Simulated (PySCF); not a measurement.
# C2H4B2S (SMILES BSBC#C): B3LYP/6-31G(d) (spherical functions)

What is the vertical singlet–triplet gap of C2H4B2S at B3LYP/6-31G* (spherical functions)? The job is set up through a Python script.

Program for the calculation: PySCF 2.14.0.

### Step 1. Starting point

C2H4B2S has 9 atoms, charge 0, and is taken as a singlet. SMILES: `BSBC#C`. The coordinates come from a GFN2-xTB relaxation. This is one conformer, not always the lowest.

Bond lengths: B1–S2 1.770 Å, S2–B3 1.802 Å, B3–C4 1.499 Å, C4–C5 1.207 Å, B1–H6 1.167 Å, B1–H7 1.168 Å, B3–H8 1.169 Å, C5–H9 1.052 Å. Angles: B1–S2–B3 104.8°, S2–B3–C4 118.9°, B3–C4–C5 179.6°, S2–B1–H6 117.1°, S2–B1–H7 120.9°, S2–B3–H8 120.0°, C4–B3–H8 121.1°, C4–C5–H9 179.9°, H6–B1–H7 122.0°.

### Step 2. The energy at B3LYP/6-31G(d) (spherical functions)

Input file input.py:

```python
from pyscf import gto, dft

mol = gto.M(
    atom=[
    ('B', (0.614380, 1.617300, 1.712530)),
    ('S', (-0.408550, 1.198480, 0.330740)),
    ('B', (0.123580, -0.453780, -0.152380)),
    ('C', (-0.545990, -1.118180, -1.317090)),
    ('C', (-1.081210, -1.659910, -2.252900)),
    ('H', (0.443030, 2.662200, 2.202820)),
    ('H', (1.423880, 0.874290, 2.107170)),
    ('H', (0.978130, -0.989710, 0.439330)),
    ('H', (-1.547260, -2.130690, -3.070210)),
],
    spin=0,
    max_memory=1860,
    verbose=4,
    basis='6-31g*',
)

calc0 = dft.RKS(mol, xc='b3lyp')
calc0.conv_tol = 1e-10
calc0.grids.level = 0
calc0.kernel()
if not calc0.converged:
    calc0 = calc0.newton().run(calc0.mo_coeff, calc0.mo_occ)

energy = calc0.e_tot
print('E = %.10f Eh' % energy)
```

The run is started by

```console
$ OMP_NUM_THREADS=1 python input.py
```

Log:

```text
PySCF version 2.14.0

[... 77 lines left out ...]
converged SCF energy = -526.522843511536
E = -526.5228435115 Eh
```

Wall time 2.5 s (1 thread of Arm Neoverse V1, shared host); peak memory 0.18 GiB.

### Step 3. The triplet at the same level

Input file calc.py:

```python
from pyscf import gto, dft

mol = gto.M(
    atom='''
B    0.614380   1.617300   1.712530
S   -0.408550   1.198480   0.330740
B    0.123580  -0.453780  -0.152380
C   -0.545990  -1.118180  -1.317090
C   -1.081210  -1.659910  -2.252900
H    0.443030   2.662200   2.202820
H    1.423880   0.874290   2.107170
H    0.978130  -0.989710   0.439330
H   -1.547260  -2.130690  -3.070210
''',
    basis='6-31g*',
    spin=2,
    verbose=3,
    max_memory=1860,
)

calc0 = dft.UKS(mol, xc='b3lyp')
calc0.conv_tol = 1e-10
calc0.grids.level = 0
calc0.kernel()
if not calc0.converged:
    calc0 = calc0.newton().run(calc0.mo_coeff, calc0.mo_occ)

etot = calc0.e_tot
print('Final energy', etot)
```

The run is started by

```console
$ OMP_NUM_THREADS=1 python calc.py
```

Log:

```text
WARN: HOMO -0.149966204813644 >= LUMO -0.327009579134604

WARN: HOMO -0.107615042177161 >= LUMO -0.210841158304607

WARN: HOMO -0.138378321269308 >= LUMO -0.235454789912393

WARN: HOMO -0.143034725863595 >= LUMO -0.234247973074326

WARN: HOMO -0.145280478551027 >= LUMO -0.238692308956643

WARN: HOMO -0.146262693602166 >= LUMO -0.236618876693112

WARN: HOMO -0.145888390392285 >= LUMO -0.235410416405248

WARN: HOMO -0.146796802954215 >= LUMO -0.235573145198949

WARN: HOMO -0.146934737998111 >= LUMO -0.235368710264944

WARN: HOMO -0.14686788776544 >= LUMO -0.235352932419937

WARN: HOMO -0.146903974837867 >= LUMO -0.235345396515153

WARN: HOMO -0.146949148197027 >= LUMO -0.235348567377577

WARN: HOMO -0.146924072511851 >= LUMO -0.235342041916401

WARN: HOMO -0.146929663562059 >= LUMO -0.235342180690499

WARN: HOMO -0.146932157109644 >= LUMO -0.23534345673566

WARN: HOMO -0.146932375621156 >= LUMO -0.235343919443017

WARN: HOMO -0.146932820055067 >= LUMO -0.235343590674966

WARN: HOMO -0.146933351440043 >= LUMO -0.235343970674631

WARN: HOMO -0.146934940044911 >= LUMO -0.235342479727827

WARN: HOMO -0.146933721834076 >= LUMO -0.235341260481586

WARN: HOMO -0.146934490456434 >= LUMO -0.235339763143083

WARN: HOMO -0.146934491921228 >= LUMO -0.235340421944552

WARN: HOMO -0.1469346229685 >= LUMO -0.235341560951766

WARN: HOMO -0.14693455854513 >= LUMO -0.235341515126676

WARN: HOMO -0.146934483096078 >= LUMO -0.235341500825497

converged SCF energy = -526.380560519123  <S^2> = 2.0131804  2S+1 = 3.0087741
Final energy -526.3805605191234
```

It took 5.1 s on 1 thread of Arm Neoverse V1, shared host; peak memory 0.19 GiB.

### Step 4. Summary of results

Level: B3LYP/6-31G* (spherical functions).

| quantity | value |
| --- | --- |
| singlet: total energy | -526.52284 Eh |
| singlet: dipole moment | 1.22 D |
| singlet: HOMO energy | -7.70 eV |
| singlet: LUMO energy | -2.40 eV |
| singlet: HOMO–LUMO gap | 5.30 eV |
| triplet: total energy | -526.38056 Eh |
| triplet: dipole moment | 3.01 D |
| triplet: HOMO energy (highest over α and β) | -4.00 eV |
| triplet: ⟨S²⟩ | 2.013 |
| vertical energy of the triplet above the singlet | 3.872 eV |

What this shows: At this shape the triplet lies 3.87 eV (89 kcal/mol) above the singlet. Mulliken charges (singlet) run from -0.21 on C5 to +0.20 on H9.
